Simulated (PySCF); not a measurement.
**One shape, several levels: doublet C2H7AlO+**

Wanted: a comparison of 6 runs (U-revPBE/cc-pVDZ, UPBE/cc-pVDZ, UPBE0/cc-pVDZ, USVWN5/cc-pVDZ, UTPSS/cc-pVDZ, UCCSD(T)/cc-pVDZ) of doublet C2H7AlO+. Input form: a Python script.

The calculation is run with PySCF 2.14.0.

**1. Starting point**

The species is C2H7AlO+ (11 atoms), meant as a doublet with charge +1. As SMILES of the parent species, `[CH3][Al]([CH3])[OH]`. The coordinates come from a PBE0-D4/def2-TZVP relaxation. That shape belongs to the parent species and isn't relaxed for this state.

Bond lengths: C1–Al2 1.945 Å, Al2–C3 1.954 Å, Al2–O4 1.705 Å, C1–H5 1.095 Å, C1–H6 1.095 Å, C1–H7 1.092 Å, C3–H8 1.096 Å, C3–H9 1.094 Å, C3–H10 1.094 Å, O4–H11 0.955 Å. Some angles: C1–Al2–C3 124.1°, C1–Al2–O4 115.8°, C3–Al2–O4 120.1°, Al2–C1–H5 111.5°, Al2–C1–H6 111.0°, Al2–C1–H7 111.9°, Al2–C3–H8 110.5°, Al2–C3–H9 112.7°, Al2–C3–H10 111.9°, Al2–O4–H11 123.0°.

**2. A single-point energy at U-revPBE/cc-pVDZ (run 1)**

Input file run.py:

```python
from pyscf import gto, dft

mol = gto.M(
    atom='''
C     -0.015900     1.513700    -1.055700
Al    -0.229400    -0.242300    -0.246600
C      0.537500    -0.754200     1.475800
O     -1.135900    -1.369900    -1.148400
H      1.037800     1.807200    -1.105000
H     -0.523000     2.283700    -0.464200
H     -0.425500     1.548200    -2.067700
H      1.530400    -1.197100     1.337200
H     -0.068800    -1.495100     2.004500
H      0.667000     0.108000     2.136200
H     -1.308600    -2.259500    -0.845500
''',
    verbose=4,
    max_memory=1860,
    basis='cc-pvdz',
    charge=1,
    spin=1,
)

myscf = dft.UKS(mol, xc='revpbe')
myscf.grids.level = 5
myscf.conv_tol = 1e-10
myscf.kernel()
if not myscf.converged:
    myscf = myscf.newton().run(myscf.mo_coeff, myscf.mo_occ)

e_final = myscf.e_tot
print('E = %.10f Eh' % e_final)
```

On the command line:

```bash
$ OMP_NUM_THREADS=1 python run.py
```

The program printed:

```text
PySCF version 2.14.0

[... 62 lines left out ...]
WARN: HOMO -0.337688157166585 >= LUMO -0.337688157166586
[... 58 lines left out ...]
converged SCF energy = -397.695908515821  <S^2> = 0.75380164  2S+1 = 2.003798
E = -397.6959085158 Eh
```

It took 59 s on 1 thread of Arm Neoverse V1, shared host; peak memory 0.51 GiB.

**3. The energy at UPBE/cc-pVDZ (run 2)**

Input file calc.py:

```python
from pyscf import gto, dft

mol = gto.Mole()
mol.atom = '''
C       -0.015900       1.513700      -1.055700
Al      -0.229400      -0.242300      -0.246600
C        0.537500      -0.754200       1.475800
O       -1.135900      -1.369900      -1.148400
H        1.037800       1.807200      -1.105000
H       -0.523000       2.283700      -0.464200
H       -0.425500       1.548200      -2.067700
H        1.530400      -1.197100       1.337200
H       -0.068800      -1.495100       2.004500
H        0.667000       0.108000       2.136200
H       -1.308600      -2.259500      -0.845500
'''
mol.charge = 1
mol.max_memory = 1860
mol.basis = 'cc-pvdz'
mol.spin = 1
mol.verbose = 3
mol.build()

calc0 = dft.UKS(mol)
calc0.xc = 'pbe'
calc0.grids.level = 5
calc0.conv_tol = 1e-10
calc0.kernel()
if not calc0.converged:
    calc0 = calc0.newton().run(calc0.mo_coeff, calc0.mo_occ)

e_final = calc0.e_tot
print('E(%s) = %.9f' % ('PBE', e_final))
```

On the command line:

```bash
$ OMP_NUM_THREADS=1 python calc.py
```

The program printed:

```text
converged SCF energy = -397.45865648006  <S^2> = 0.75349198  2S+1 = 2.0034889
E(PBE) = -397.458656480
```

Run time: 60 s. Hardware: 1 thread of Arm Neoverse V1, shared host; peak memory 0.5 GiB.

Runs 3 to 5 aren't shown in full; the table further down has their settings and results.

**4. The energy at UCCSD(T)/cc-pVDZ (run 6)**

Input file calc.py:

```python
from pyscf import gto, scf, cc

system = gto.M(
    atom='''
C     -0.030047     2.860478    -1.994984
Al    -0.433503    -0.457881    -0.466006
C      1.015728    -1.425231     2.788858
O     -2.146540    -2.588736    -2.170161
H      1.961158     3.415113    -2.088147
H     -0.988327     4.315568    -0.877211
H     -0.804078     2.925674    -3.907387
H      2.892037    -2.262191     2.526942
H     -0.130013    -2.825330     3.787956
H      1.260447     0.204090     4.036833
H     -2.472896    -4.269836    -1.597763
''',
    max_memory=1860,
    charge=1,
    unit='bohr',
    basis='cc-pvdz',
    verbose=3,
    spin=1,
)

mf = scf.UHF(system)
mf.conv_tol = 1e-10
mf.kernel()
if not mf.converged:
    mf = mf.newton().run(mf.mo_coeff, mf.mo_occ)

mycc = cc.CCSD(mf, frozen=8)
mycc.kernel()
e_t = mycc.ccsd_t()
energy = mycc.e_tot + e_t
print(f'total energy: {energy:.8f} hartree')
```

On the command line:

```bash
$ OMP_NUM_THREADS=1 python calc.py
```

The program printed:

```text
converged SCF energy = -396.322400158657  <S^2> = 0.82146929  2S+1 = 2.070236
E(UCCSD) = -396.8962966965842  E_corr = -0.573896537927333
UCCSD(T) correction = -0.0160341172199063
total energy: -396.91233081 hartree
```

Wall time 5 min (1 thread of Arm Neoverse V1, shared host); peak memory 2.5 GiB.

**5. Overview of the runs**

| run | level | integration grid | frozen core orbitals | energy (Eh) | HOMO energy (eV) | LUMO energy (eV) | ⟨S²⟩ | wall time |
| --- | --- | --- | --- | --- | --- | --- | --- | --- |
| 1 | U-revPBE/cc-pVDZ | 5 | – | -397.695909 | -12.82 | -12.29 | 0.754 | 59 s |
| 2 | UPBE/cc-pVDZ | 5 | – | -397.458656 | -12.87 | -12.35 | 0.753 | 60 s |
| 3 | UPBE0/cc-pVDZ | 5 | – | -397.492880 | -14.18 | -11.73 | 0.761 | 63 s |
| 4 | USVWN5/cc-pVDZ | 5 | – | -395.419545 | -13.01 | -12.56 | 0.752 | 41 s |
| 5 | UTPSS/cc-pVDZ | 5 | – | -397.843132 | -12.96 | -12.27 | 0.756 | 2.5 min |
| 6 | UCCSD(T)/cc-pVDZ | – | 8 | -396.912331 | -16.47 | -7.90 | 0.821 | 5 min |

**6. What came out**

| quantity | value |
| --- | --- |
| run 6: total energy | -396.91233 Eh |
| run 6: HOMO energy (Hartree–Fock orbitals) (highest over α and β) | -16.47 eV |
| run 6: LUMO energy (Hartree–Fock orbitals) (lowest over α and β) | -7.90 eV |
| run 6: correlation energy (8 core orbitals frozen) | -589.9 mEh |
| run 6: (T) correction | -16.03 mEh |
| run 6: ⟨S²⟩ of the reference determinant | 0.821 |
| run 6: T1 diagnostic | 0.027 |

Totals of different functionals can't be ranked against each other. All runs together took 11 min, the longest 5 min.
